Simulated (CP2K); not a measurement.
# GFN2-xTB run of CH5FOSi (SMILES C[SiH](O)F)

What is the energy change on altering one bond length of CH5FOSi at GFN2-xTB? 

Program for the calculation: CP2K 2026.2.

4 further runs of the same task are left out: 2 that didn't finish, 2 set aside as unsound or not needed. Runs told in other sessions of the task aren't counted.

### Step 1. The structure to begin with

CH5FOSi has 9 atoms, charge 0, and is taken as a singlet. SMILES: `C[SiH](O)F`. The shape is that of a PBE0-D4/def2-TZVP optimisation. This is one conformer, not always the lowest.

Bond lengths: C1–Si2 1.851 Å, Si2–O3 1.634 Å, Si2–F4 1.601 Å, C1–H5 1.093 Å, C1–H6 1.093 Å, C1–H7 1.093 Å, Si2–H8 1.477 Å, O3–H9 0.958 Å. Some angles: C1–Si2–O3 113.2°, C1–Si2–F4 107.2°, O3–Si2–F4 109.7°, C1–Si2–H8 113.7°, O3–Si2–H8 105.4°, F4–Si2–H8 107.6°, Si2–C1–H5 110.5°, Si2–C1–H6 110.6°, Si2–C1–H7 111.4°, Si2–O3–H9 119.0°.

### Step 2. A single-point energy at GFN2-xTB

The input, qs.inp:

```
&GLOBAL
 PROJECT_NAME qs
 RUN_TYPE ENERGY
 PRINT_LEVEL MEDIUM
&END

&FORCE_EVAL
 METHOD Quickstep
 &DFT
  &QS
   METHOD XTB
   EPS_DEFAULT 1.0E-10
   &XTB
    GFN_TYPE TBLITE
    &TBLITE
     METHOD GFN2
    &END
    CHECK_ATOMIC_CHARGES F
   &END
  &END
  &POISSON
   PERIODIC NONE
   POISSON_SOLVER ANALYTIC
  &END
  &SCF
   SCF_GUESS ATOMIC
   EPS_SCF 1.0E-07
   MAX_SCF 150
   ADDED_MOS 8
   &DIAGONALIZATION
    ALGORITHM STANDARD
   &END
   &MIXING
    METHOD DIRECT_P_MIXING
    ALPHA 0.4
   &END
   &SMEAR ON
    METHOD FERMI_DIRAC
    ELECTRONIC_TEMPERATURE [K] 300
   &END
  &END
  &PRINT
   &MOMENTS
    PERIODIC F
    REFERENCE COM
    MAX_MOMENT 1
   &END
   &MO ON
    ENERGIES T
    OCCUPATION_NUMBERS T
    NDIGITS 6
    &EACH
     QS_SCF 0
    &END
    ADD_LAST NUMERIC
   &END
   &HIRSHFELD OFF
   &END
  &END
 &END
 &SUBSYS
  &CELL
   ABC 15.5 14.6 14.8
   PERIODIC NONE
  &END
  &COORD
   C     -1.059200     0.382700     0.202100
   Si     0.598700    -0.059400    -0.491700
   O      1.699800    -0.426000     0.658800
   F      0.386100    -1.319200    -1.457200
   H     -1.759300     0.624200    -0.601500
   H     -0.982100     1.251700     0.860100
   H     -1.484000    -0.445000     0.776700
   H      1.214000     1.018000    -1.292600
   H      1.474600    -1.073100     1.328200
  &END
  &TOPOLOGY
   &CENTER_COORDINATES
   &END
  &END
 &END
&END
```

The run is started by

```sh
$ OMP_NUM_THREADS=1 cp2k.psmp qs.inp > qs.out
```

The program printed:

```text
CP2K| version string:                                       CP2K version 2026.2
 CP2K| Input file name                                                    qs.inp

 GLOBAL| Basis set file name                                           BASIS_SET
 GLOBAL| Potential file name                                           POTENTIAL
 GLOBAL| Coordinate file name                                      __STD_INPUT__
 GLOBAL| Method name                                                        CP2K
 GLOBAL| Project name                                                         qs
 GLOBAL| Run type                                                         ENERGY
 GLOBAL| FFT library                                                       FFTW3
 GLOBAL| Diagonalization library                                       ScaLAPACK
 GLOBAL| Global print level                                               MEDIUM
 GLOBAL| Total number of message passing processes                             1
 GLOBAL| Number of threads for this process                                    1
 GLOBAL| CPU model name                                                  UNKNOWN

 CELL| Volume [angstrom^3]:                                          3349.240000
 CELL| Vector a [angstrom]:      15.500     0.000     0.000   |a| =    15.500000
 CELL| Vector b [angstrom]:       0.000    14.600     0.000   |b| =    14.600000
 CELL| Vector c [angstrom]:       0.000     0.000    14.800   |c| =    14.800000
 CELL| Angle (b,c), alpha [degree]:                                    90.000000
 CELL| Angle (a,c), beta  [degree]:                                    90.000000
 CELL| Angle (a,b), gamma [degree]:                                    90.000000
 CELL| Numerically orthorhombic:                                             YES
 CELL| Periodicity                                                          NONE

 GENERATE|  Preliminary Number of Bonds generated:                             0
 GENERATE|  Achieved consistency in connectivity generation.

                  #####   #####        #     #   #     #       #
                 #     # #     #      #    ##### #     #   # #####  ####
                 #     # #           #       #   ###   #       #   #    #
                 #     #  #####     #        #   #  #  #   #   #   ######
                 #   # #       #   #         #   #   # #   #   #   #
                 #    #  #     #  #          #   #  #  # # #   #    #   #
                  #### #  #####  #           #   ###   ##  #   #     ###

                                   GFN2-xTB
                                 Version 0.0

 xTB| Parameter file                                             xTB1_parameters
 xTB| Basis expansion STO-NG                                                   6
 xTB| Basis expansion STO-NG for Hydrogen                                      4
 xTB| Repulsive pair potential accuracy                               0.1000E-09
 xTB| Repulsive enhancement factor                                      0.000000
 xTB| Halogen interaction potential                                            T
 xTB| Halogen interaction potential cutoff radius                         20.000
 xTB| Nonbonded interactions                                                   F
 xTB| vdW potential type:                                              DFTD3(BJ)
 xTB| D3 Dispersion: Parameter                                         dftd3.dat
 xTB| Huckel constants ks kp kd                        1.850     2.250     2.000
 xTB| Huckel constants ksp k2sh                                  2.080     2.850
 xTB| Mataga-Nishimoto exponent                                            2.000
 xTB| Repulsion potential exponent                                         1.500
 xTB| Coordination number scaling kcn(s) kcn(p) kc     0.006    -0.003    -0.005
 xTB| Electronegativity scaling                                           -0.007
 xTB| Halogen potential scaling kxr kx2                          1.300     0.440
 xTB| SCC mixer:                                                       AUTO
 xTB| tblite accuracy:                                                 1.000E+00
 xTB| tblite SCC mixer damping:                                            0.400
 xTB| tblite SCC mixer iterations:                                           250
 xTB| tblite SCC mixer memory:                                               250
 xTB| tblite SCC mixer solver:                                         GVD
 xTB| tblite SCC mixer omega0:                                         1.000E-02
 xTB| tblite SCC mixer min weight:                                     1.000E+00
 xTB| tblite SCC mixer max weight:                                     1.000E+05
 xTB| tblite SCC mixer weight factor:                                  1.000E-02

 ATOMIC KIND INFORMATION

  1. Atomic kind: C                                     Number of atoms:       1

     Orbital Basis Set                                                 C _STO-4G

       Number of orbital shell sets:                                           2
       Number of orbital shells:                                               2
       Number of primitive Cartesian functions:                                8
       Number of Cartesian basis functions:                                    4
       Number of spherical basis functions:                                    4
       Norm type:                                                              3

     AE Potential information for                                         Carbon
       Gaussian exponent of the core charge distribution:               3.373250
       Electronic configuration (s p d ...):                       2   2   0   0

[... 117 lines left out ...]
 POISSON| Solver                                                        ANALYTIC
 POISSON| Periodicity                                                       NONE

 Extrapolation method: initial_guess

 Number of electrons:                                                         26
 Number of occupied orbitals:                                                 13
 Number of molecular orbitals:                                                26

 Number of orbital functions:                                                 26
 Number of independent orbital functions:                                     26

 SCF WAVEFUNCTION OPTIMIZATION

  Step     Update method      Time    Convergence         Total energy    Change
  ------------------------------------------------------------------------------
     1 TBLite/Diag 0.40E+00    0.0     1.03117624       -11.8645071579 -1.19E+01
     2 TBLite/Diag 0.40E+00    0.0     1.31279033       -14.1475224228 -2.28E+00
     3 TBLite/Diag 0.40E+00    0.0     0.46803040       -15.2055401541 -1.06E+00
     4 TBLite/Diag 0.40E+00    0.0     0.10085737       -15.2980838681 -9.25E-02
     5 TBLite/Diag 0.40E+00    0.0     0.03719254       -15.3177983543 -1.97E-02
     6 TBLite/Diag 0.40E+00    0.0     0.01813594       -15.3230657918 -5.27E-03
     7 TBLite/Diag 0.40E+00    0.0     0.01800187       -15.3252711548 -2.21E-03
     8 TBLite/Diag 0.40E+00    0.0     0.00312594       -15.3253521935 -8.10E-05
     9 TBLite/Diag 0.40E+00    0.0     0.00115632       -15.3253570890 -4.90E-06
    10 TBLite/Diag 0.40E+00    0.0     0.00042647       -15.3253560813  1.01E-06
    11 TBLite/Diag 0.40E+00    0.0     0.00042265       -15.3253571151 -1.03E-06
    12 TBLite/Diag 0.40E+00    0.0     0.00006422       -15.3253571107  4.39E-09
    13 TBLite/Diag 0.40E+00    0.0     0.00003713       -15.3253571189 -8.23E-09
    14 TBLite/Diag 0.40E+00    0.0     0.00001715       -15.3253571181  8.14E-10
    15 TBLite/Diag 0.40E+00    0.0     0.00001473       -15.3253571190 -8.83E-10
    16 TBLite/Diag 0.40E+00    0.0     0.00000116       -15.3253571190 -5.84E-12
    17 TBLite/Diag 0.40E+00    0.0     0.00000024       -15.3253571190  4.09E-14
    18 TBLite/Diag 0.40E+00    0.0     0.00000016       -15.3253571190 -7.11E-14
    19 TBLite/Diag 0.40E+00    0.0     6.0301E-09       -15.3253571190  1.78E-15

  *** SCF run converged in    19 steps ***

  Core Hamiltonian energy:                                    -15.49456214363472
  Repulsive potential energy:                                   0.11660884092207
  Electrostatic energy:                                         0.05660138337665
  Self-consistent dispersion energy:                           -0.00400738776501
  Non-self consistent dispersion energy:                        0.00000218812105
  Correction for halogen bonding:                               0.00000000000000
  Electronic entropic energy:                                  -0.00000000000000
  Fermi energy:                                                -0.17453540448539

  Total energy:                                               -15.32535711897996
  Total energy (extrapolated to T->0):                        -15.32535711897996

 MULLIKEN POPULATION ANALYSIS

  # Atom   Element   Kind        Atomic population                    Net charge
       1     C          1                 4.207693                     -0.207693
       2     Si         2                 3.401306                      0.598694
       3     O          3                 6.471801                     -0.471801
[... 5 lines of this table left out ...]
       9     H          5                 0.687083                      0.312917
 # Total charge                          26.000000                      0.000000

 TB_DIPOLE| Dipole type                                             non-periodic
 TB_DIPOLE| Ref. Point [Bohr]      15.57590837      13.20877210      13.45860240
 TB_DIPOLE| Moment [a.u.]          -0.16973254       0.18586774       0.54111255
 TB_DIPOLE| Moment [Debye]         -0.43141704       0.47242862       1.37537080
 TB_DIPOLE| Derivative [a.u.]       0.00000000       0.00000000       0.00000000

 MO| EIGENVALUES AND OCCUPATION NUMBERS
 MO|
 MO|  Index      Eigenvalue [a.u.]        Eigenvalue [eV]             Occupation
 MO|      1              -0.850319             -23.138345               2.000000
 MO|      2              -0.723817             -19.696059               2.000000
 MO|      3              -0.649700             -17.679230               2.000000
[... 22 lines of this table left out ...]
 MO|     26               0.924762              25.164056               0.000000
 MO| Sum:                                                              26.000000
 MO| E(Fermi):           -0.174535 a.u.         -4.749350 eV
 MO| Band gap:            0.271814 a.u.          7.396434 eV

 ENERGY| Total FORCE_EVAL ( QS ) energy [hartree]            -15.325357118979957

 MEMORY| Estimated peak process memory [MiB]                                 140

 -------------------------------------------------------------------------------
 ----                             MULTIGRID INFO                            ----
 -------------------------------------------------------------------------------
 total grid count     :          1482              cutoff [a.u.]            1.00

 -------------------------------------------------------------------------------
 -                                                                             -
 -                                T I M I N G                                  -
 -                                                                             -
 -------------------------------------------------------------------------------
 SUBROUTINE                       CALLS  ASD         SELF TIME        TOTAL TIME
                                MAXIMUM       AVERAGE  MAXIMUM  AVERAGE  MAXIMUM
 CP2K                                 1  1.0    0.003    0.003    0.064    0.064
 qs_energies                          1  2.0    0.000    0.000    0.057    0.057
 scf_env_do_scf                       1  3.0    0.000    0.000    0.053    0.053
 scf_env_do_scf_inner_loop           19  4.0    0.005    0.005    0.053    0.053
 qs_scf_new_mos                      19  5.0    0.000    0.000    0.036    0.036
 calculate_dm_sparse                 20  6.0    0.000    0.000    0.022    0.022
 cp_dbcsr_plus_fm_fm_t               20  7.0    0.000    0.000    0.021    0.021
 dbcsr_multiply_generic              20  8.0    0.001    0.001    0.015    0.015
 qs_ks_update_qs_env                 19  5.0    0.000    0.000    0.010    0.010
 rebuild_ks_matrix                   19  6.0    0.000    0.000    0.009    0.009
 build_tblite_ks_matrix              19  7.0    0.009    0.009    0.009    0.009
 dbcsr_complete_redistribute         79  8.2    0.006    0.006    0.008    0.008
 eigensolver                         20  6.0    0.001    0.001    0.006    0.006
 copy_fm_to_dbcsr                    40  8.0    0.000    0.000    0.006    0.006
 copy_dbcsr_to_fm                    39  6.4    0.000    0.000    0.006    0.006
 -------------------------------------------------------------------------------

 -------------------------------------------------------------------------------
```

Run time: 0.4 s. Hardware: 1 thread of Arm Neoverse V1, shared host; peak memory 0.14 GiB.

(Part 1 of 2 ends here.)
